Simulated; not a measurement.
**CH6BIOSi: rigid torsion scan from a Python script**

Wanted for CH6BIOSi: a rigid torsion scan.

All numbers are computed with the Python package of the program. Level of theory: CAM-B3LYP/def2-SVP.

### Step 1. Starting point

Bond lengths: C1–B2 1.519 Å, B2–Si3 1.916 Å, Si3–O4 1.659 Å, Si3–I5 2.474 Å, C1–H6 1.144 Å, C1–H7 1.122 Å, C1–H8 1.119 Å, B2–H9 1.140 Å, Si3–H10 1.495 Å, O4–H11 1.036 Å. Angles (14 of 16 angles, heavy atoms first): C1–B2–Si3 119.6°, B2–Si3–O4 113.2°, B2–Si3–I5 109.5°, O4–Si3–I5 108.2°, C1–B2–H9 121.5°, Si3–B2–H9 118.9°, B2–C1–H6 113.5°, B2–C1–H7 111.8°, B2–C1–H8 112.3°, B2–Si3–H10 110.7°, O4–Si3–H10 107.5°, I5–Si3–H10 107.5°, Si3–O4–H11 106.7°, H6–C1–H7 105.4°.

The script holds or builds the structure itself.

### Step 2. The script

Input file ch6biosi.py:

```python
"""Energy of CH6BIOSi as one group turns about a bond."""

from dataclasses import dataclass

import dft as az
from ase import Atoms


@dataclass
class Settings:
    basis_set: str = "def2-SVP"
    xc: str = "cam_b3lyp"
    fmax: float = 0.02


opts = Settings()


def main() -> None:
    atoms = Atoms(["C", "B", "Si", "O", "I", "H", "H", "H", "H", "H", "H"], positions=[
        (-1.0137, 0.6384, -1.1256),
        (-0.0016, -0.4449, -0.7955),
        (0.9797, -0.3561, 0.8472),
        (0.0069, -0.3649, 2.1916),
        (2.336, 1.7129, 0.8885),
        (-0.5566, 1.6852, -1.1932),
        (-1.8142, 0.7129, -0.3436),
        (-1.4993, 0.4776, -2.1212),
        (0.1823, -1.3223, -1.5002),
        (1.9193, -1.5129, 0.9661),
        (-0.4733, -1.2828, 2.2064),
    ])

    # start the scan from a relaxed geometry
    first = (
        az.Crystal.molecule_from_ase(atoms).calculation()
        .basis(gaussian=opts.basis_set)
        .functional(opts.xc)
        .relax(force_tolerance=opts.fmax, max_steps=80)
    )
    atoms.positions = first.run().report["positions_ang"]

    start = atoms.get_dihedral(0, 1, 2, 3)
    energies = {}
    for turn in range(0, 360, 30):
        turned = atoms.copy()
        turned.set_dihedral(0, 1, 2, 3, start + turn, indices=[2, 3, 4, 9, 10])
        setup = (
            az.Crystal.molecule_from_ase(turned).calculation()
            .basis(gaussian=opts.basis_set)
            .functional(opts.xc)
        )
        energies[round((start + turn) % 360)] = setup.run().report["free_energy_ev"]
    floor = min(energies.values())
    print("dihedral C0-B1-Si2-O3 (deg)   E - E(min) (kJ/mol)")
    for angle, e in sorted(energies.items()):
        print(f"{angle:8d} {96.485332 * (e - floor):14.3f}  " + "#" * int(30 * (e - floor) / max(max(energies.values()) - floor, 1e-9)))


if __name__ == "__main__":
    main()
```

### Step 3. What the engine is handed

The engine receives this input (first run):

```yaml
crystal:
  periodic: [false, false, false]
  atoms:
    - { symbol: C, position_ang: [-1.0137, 0.6384, -1.1256] }
    - { symbol: B, position_ang: [-0.0016, -0.4449, -0.7955] }
    - { symbol: Si, position_ang: [0.9797, -0.3561, 0.8472] }
    - { symbol: O, position_ang: [0.0069, -0.3649, 2.1916] }
    - { symbol: I, position_ang: [2.336, 1.7129, 0.8885] }
    - { symbol: H, position_ang: [-0.5566, 1.6852, -1.1932] }
    - { symbol: H, position_ang: [-1.8142, 0.7129, -0.3436] }
    - { symbol: H, position_ang: [-1.4993, 0.4776, -2.1212] }
    - { symbol: H, position_ang: [0.1823, -1.3223, -1.5002] }
    - { symbol: H, position_ang: [1.9193, -1.5129, 0.9661] }
    - { symbol: H, position_ang: [-0.4733, -1.2828, 2.2064] }
basis:
  gaussian:
    orbitals: def2-SVP
hamiltonian:
  xc: cam_b3lyp
relax:
  f_tol: 0.02
  max_steps: 80
```

### Step 4. Launch

Command:

```sh
python ch6biosi.py
```

Standard output:

```text
dihedral C0-B1-Si2-O3 (deg)   E - E(min) (kJ/mol)
      24          0.000
      54          4.365  #######
      84         12.077  ###################
     114         17.802  #############################
     144         15.718  #########################
     174          8.360  #############
     204          4.010  ######
     234          5.645  #########
     264         12.846  ####################
     294         18.399  ##############################
     324         14.327  #######################
     354          4.558  #######
```

Run time: 7.2 min. Hardware: 1 thread of Intel Xeon Platinum 8259CL at 2.50GHz (Skylake/Cascade Lake), shared host; peak memory 0.44 GiB.

### Step 5. The relaxation of run 0, step by step

Relaxation path:

```csv
step,energy from step 1 (eV),largest force component (eV/Å)
1,0.0000,2.5474
2,-0.3364,1.7811
3,-0.4193,0.9261
4,-0.4420,0.7123
5,-0.4674,1.1659
6,-0.5271,0.6637
7,-0.5941,0.3519
8,-0.5800,0.8487
9,-0.6236,0.2432
10,-0.6472,0.1771
11,-0.6549,0.2735
12,-0.6376,1.3243
13,-0.6624,0.1190
14,-0.6649,0.1115
15,-0.6658,0.0952
16,-0.6664,0.0644
17,-0.6668,0.0418
18,-0.6670,0.0245
19,-0.6671,0.0272
20,-0.6672,0.0146
```

Step 1 is the start. Steps 8, 12 were tried and not accepted.

Before: Bond lengths: C1–B2 1.519 Å, B2–Si3 1.916 Å, Si3–O4 1.659 Å, Si3–I5 2.474 Å, C1–H6 1.144 Å, C1–H7 1.122 Å, C1–H8 1.119 Å, B2–H9 1.140 Å, Si3–H10 1.495 Å, O4–H11 1.036 Å. Angles (14 of 16 angles, heavy atoms first): C1–B2–Si3 119.6°, B2–Si3–O4 113.2°, B2–Si3–I5 109.5°, O4–Si3–I5 108.2°, C1–B2–H9 121.5°, Si3–B2–H9 118.9°, B2–C1–H6 113.5°, B2–C1–H7 111.8°, B2–C1–H8 112.3°, B2–Si3–H10 110.7°, O4–Si3–H10 107.5°, I5–Si3–H10 107.5°, Si3–O4–H11 106.7°, H6–C1–H7 105.4°.

After: Bond lengths: C1–B2 1.553 Å, B2–Si3 2.003 Å, Si3–O4 1.659 Å, Si3–I5 2.495 Å, C1–H6 1.111 Å, C1–H7 1.099 Å, C1–H8 1.100 Å, B2–H9 1.209 Å, Si3–H10 1.488 Å, O4–H11 0.964 Å. Angles (14 of 16 angles, heavy atoms first): C1–B2–Si3 121.4°, B2–Si3–O4 110.1°, B2–Si3–I5 102.2°, O4–Si3–I5 110.5°, C1–B2–H9 120.6°, Si3–B2–H9 117.6°, B2–C1–H6 103.6°, B2–C1–H7 115.1°, B2–C1–H8 114.1°, B2–Si3–H10 118.6°, O4–Si3–H10 110.5°, I5–Si3–H10 104.2°, Si3–O4–H11 119.0°, H6–C1–H7 106.5°.

Run 0 is this relaxation; the runs after it count from 1.

### Step 6. What each run gave

One row for each of the 12 runs:

```csv
run,turn (°),energy from run 1 (eV),SCF cycles,CPU time (s)
1,0,0.0000,19,11
2,30,0.0452,19,11
3,60,0.1252,18,11
4,90,0.1845,18,9.8
5,120,0.1629,18,9.8
6,150,0.0866,19,10
7,180,0.0416,18,9.8
8,210,0.0585,18,9.3
9,240,0.1331,19,9.8
10,270,0.1907,18,10
11,300,0.1485,19,8.8
12,330,0.0472,18,9.3
```

### Step 7. What came out

| quantity | value |
| --- | --- |
| runs compared | 12 |
| range of energy | 0.191 eV |
| lowest point, turn (°) | 0 |

In words: The lowest point lies at a turn of 0°, the highest 0.191 eV (18.4 kJ/mol) above it at 270°. The grid can miss the true lowest and highest points, and the rest of the molecule is held rigid. Run 0: After 17 moves the largest shift is 1.078 Å, of atom 11 (H). So large a move can change the bonding: the results belong to the relaxed structure. The scan is rigid and the energies are electronic, in a modest basis. With rigid groups the curve can differ much from the relaxed path, the start wasn't checked as a minimum of this torsion, and equivalent turns needn't return to the same energy. def2 sets replace the cores of elements past krypton by effective core potentials.
